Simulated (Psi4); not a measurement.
# GeS (germanium sulfide) at TPSS/aug-cc-pVTZ

What is the vertical electron affinity of GeS (germanium sulfide) at TPSS/aug-cc-pVTZ? 

The results are computed with Psi4 1.11.

3 further runs of the same task are left out: 3 that didn't finish.

### Step 1. The structure to begin with

The species is GeS (2 atoms), meant as a singlet with charge 0. As SMILES, `[S+]#[Ge-]`. The bond length is the measured one.

Bond lengths: S1–Ge2 2.012 Å.

### Step 2. The energy at TPSS/aug-cc-pVTZ

File calc.inp:

```
memory 1600 MB

molecule system {
  0 1
  S      0.000000     0.000000     0.000000
  Ge     0.000000     0.000000     2.012086
  units angstrom
  symmetry c1
  no_reorient
  no_com
}

set basis aug-cc-pVTZ
set reference rks
set puream true
set e_convergence 1e-09
set d_convergence 1e-08
set scf_type pk
set dft_radial_points 99
set dft_spherical_points 590

energy('tpss')
print_variables()
```

Run with:

```bash
$ psi4 -i calc.inp -o calc.out -n 1
```

calc.out:

```text
[...]
  Running in c1 symmetry.
[...]
  Nuclear repulsion =  134.655641887593276
[...]
  Multiplicity = 1
[...]
  Nalpha       = 24
  Nbeta        = 24
[...]
    Number of basis functions: 109
[...]
   @RKS iter   1: -2473.85298735695369   -1.83752e+00   2.08730e-02 ADIIS/DIIS
[...]
   @RKS iter  12: -2475.27887784406630   -3.00133e-11   8.85340e-09 DIIS
[...]
    Orbital Energies [Eh]
    ---------------------
    Doubly Occupied:
       1A   -397.761328     2A    -88.379900     3A    -49.337102
       4A    -43.875365     5A    -43.875365     6A    -43.872256
       7A     -7.737149     8A     -6.062392     9A     -5.714467
      10A     -5.714467    11A     -5.714107    12A     -4.251724
      13A     -4.251724    14A     -4.242769    15A     -1.127715
      16A     -1.127715    17A     -1.122814    18A     -1.121481
      19A     -1.121481    20A     -0.652345    21A     -0.421526
      22A     -0.258390    23A     -0.258390    24A     -0.255191
[...]
  @RKS Final Energy: -2475.27887784406630
   => Energetics <=
    Nuclear Repulsion Energy =            134.6556418875932764
    One-Electron Energy =               -3712.3968838279029114
    Two-Electron Energy =                1207.1085951939330698
    DFT Exchange-Correlation Energy =    -104.6462310976898209
    Empirical Dispersion Energy =           0.0000000000000000
    VV10 Nonlocal Energy =                  0.0000000000000000
    Total Energy =                      -2475.2788778440663009
[...]
 Multipole Moments:
 ------------------------------------------------------------------------------------
     Multipole            Electronic (a.u.)      Nuclear  (a.u.)        Total (a.u.)
 ------------------------------------------------------------------------------------
 L = 1.  Multiply by 2.5417464519 to convert [e a0] to [Debye]
 Dipole X            :         -0.0000000            0.0000000           -0.0000000
 Dipole Y            :          0.0000000            0.0000000            0.0000000
 Dipole Z            :       -120.8938610          121.6733274            0.7794664
 Magnitude           :                                                    0.7794664
[...]
```

It took 74 s on 1 thread of Intel Xeon Platinum 8259CL at 2.50GHz (Skylake/Cascade Lake), shared host; peak memory 1.4 GiB.

### Step 3. The doublet anion at the same level

File run.py:

```python
import psi4

psi4.set_memory('1600 MB')
psi4.set_num_threads(1)
psi4.set_output_file('output.dat', False)

mol = psi4.geometry("""
-1 2
S
Ge 1 2.012086
symmetry c1
no_reorient
no_com
""")

options = {'basis': 'aug-cc-pVTZ', 'reference': 'uks', 'puream': True, 'e_convergence': 1e-09, 'd_convergence': 1e-08, 'scf_type': 'pk', 'dft_radial_points': 99, 'dft_spherical_points': 590, 'maxiter': 200}
psi4.set_options(options)

energy_value, wavefunction = psi4.energy("tpss", return_wfn=True)
print('E =', round(energy_value, 9))
for k, v in sorted(psi4.core.scalar_variables().items()):
    print(f'{k:45s} {v:18.10f}')
```

Run with:

```bash
$ python run.py
```

output.dat:

```text
[...]
  Running in c1 symmetry.
[...]
  Nuclear repulsion =  134.655641887593276
[...]
  Multiplicity = 2
[...]
  Nalpha       = 25
  Nbeta        = 24
[...]
    Number of basis functions: 109
[...]
   @UKS iter   1: -2473.61905493731683   -1.60359e+00   2.16355e-02 ADIIS/DIIS
[...]
   @UKS iter  15: -2475.29805704928822   -9.54969e-12   4.39496e-09 DIIS
[...]
   @S^2 Observed:                7.539305386E-01
[...]
    Orbital Energies [Eh]
    ---------------------
    Alpha Occupied:
       1A   -397.527567     2A    -88.161405     3A    -49.103774
       4A    -43.642624     5A    -43.640970     6A    -43.639594
       7A     -7.520248     8A     -5.830017     9A     -5.498342
      10A     -5.497989    11A     -5.496042    12A     -4.021219
      13A     -4.015158    14A     -4.012843    15A     -0.896132
      16A     -0.894163    17A     -0.892811    18A     -0.890915
      19A     -0.888315    20A     -0.443653    21A     -0.213330
      22A     -0.058252    23A     -0.057842    24A     -0.051194
      25A      0.067917
    Alpha Virtual:
[...]
  @UKS Final Energy: -2475.29805704928822
   => Energetics <=
    Nuclear Repulsion Energy =            134.6556418875932764
    One-Electron Energy =               -3723.1558504314634774
    Two-Electron Energy =                1218.0519710512799065
    DFT Exchange-Correlation Energy =    -104.8498195566980371
    Empirical Dispersion Energy =           0.0000000000000000
    VV10 Nonlocal Energy =                  0.0000000000000000
    Total Energy =                      -2475.2980570492882180
[...]
 Multipole Moments:
 ------------------------------------------------------------------------------------
     Multipole            Electronic (a.u.)      Nuclear  (a.u.)        Total (a.u.)
 ------------------------------------------------------------------------------------
 L = 1.  Multiply by 2.5417464519 to convert [e a0] to [Debye]
 Dipole X            :          0.0000000            0.0000000            0.0000000
 Dipole Y            :          0.0000000            0.0000000            0.0000000
 Dipole Z            :          6.0446930           -5.7319003            0.3127927
 Magnitude           :                                                    0.3127927
[...]
```

On the terminal:

```text
E = -2475.298057049
CURRENT ENERGY                                  -2475.2980570493
CURRENT REFERENCE ENERGY                        -2475.2980570493
DD SOLVATION ENERGY                                 0.0000000000
DFT FUNCTIONAL TOTAL ENERGY                     -2475.2980570493
DFT TOTAL ENERGY                                -2475.2980570493
DFT VV10 ENERGY                                     0.0000000000
DFT XC ENERGY                                    -104.8498195567
GRID ELECTRONS ALPHA                               25.0000000025
GRID ELECTRONS BETA                                24.0000000067
GRID ELECTRONS TOTAL                               49.0000000092
NUCLEAR REPULSION ENERGY                          134.6556418876
ONE-ELECTRON ENERGY                             -3723.1558504315
PCM POLARIZATION ENERGY                             0.0000000000
PE ENERGY                                           0.0000000000
SCF ITERATION ENERGY                            -2475.2980570493
SCF ITERATIONS                                     15.0000000000
SCF TOTAL ENERGY                                -2475.2980570493
TWO-ELECTRON ENERGY                              1218.0519710513
XC GRID RADIAL POINTS                              99.0000000000
XC GRID SPHERICAL POINTS                          590.0000000000
XC GRID TOTAL POINTS                           114370.0000000000
```

Run time: 90 s. Hardware: 1 thread of Intel Xeon Platinum 8259CL at 2.50GHz (Skylake/Cascade Lake), shared host; peak memory 1.4 GiB.

### Step 4. Summary of results

Level: TPSS/aug-cc-pVTZ.

| quantity | value |
| --- | --- |
| singlet GeS: total energy | -2475.27888 Eh |
| singlet GeS: dipole moment | 1.98 D |
| singlet GeS: HOMO energy | -6.94 eV |
| singlet GeS: LUMO energy | -3.10 eV |
| singlet GeS: HOMO–LUMO gap | 3.84 eV |
| doublet anion: total energy | -2475.29806 Eh |
| doublet anion: HOMO energy (highest over α and β) | 1.85 eV |
| doublet anion: LUMO energy (lowest over α and β) | 2.13 eV |
| doublet anion: ⟨S²⟩ | 0.754 |
| vertical electron affinity (to the doublet anion) | 0.522 eV |

What this shows: At fixed nuclei the extra electron is bound by 0.52 eV (50.4 kJ/mol). The HOMO (doublet anion) lies at positive energy, 1.85 eV, as semi-local functionals often give for anions; only total energies tell whether the electron is bound.
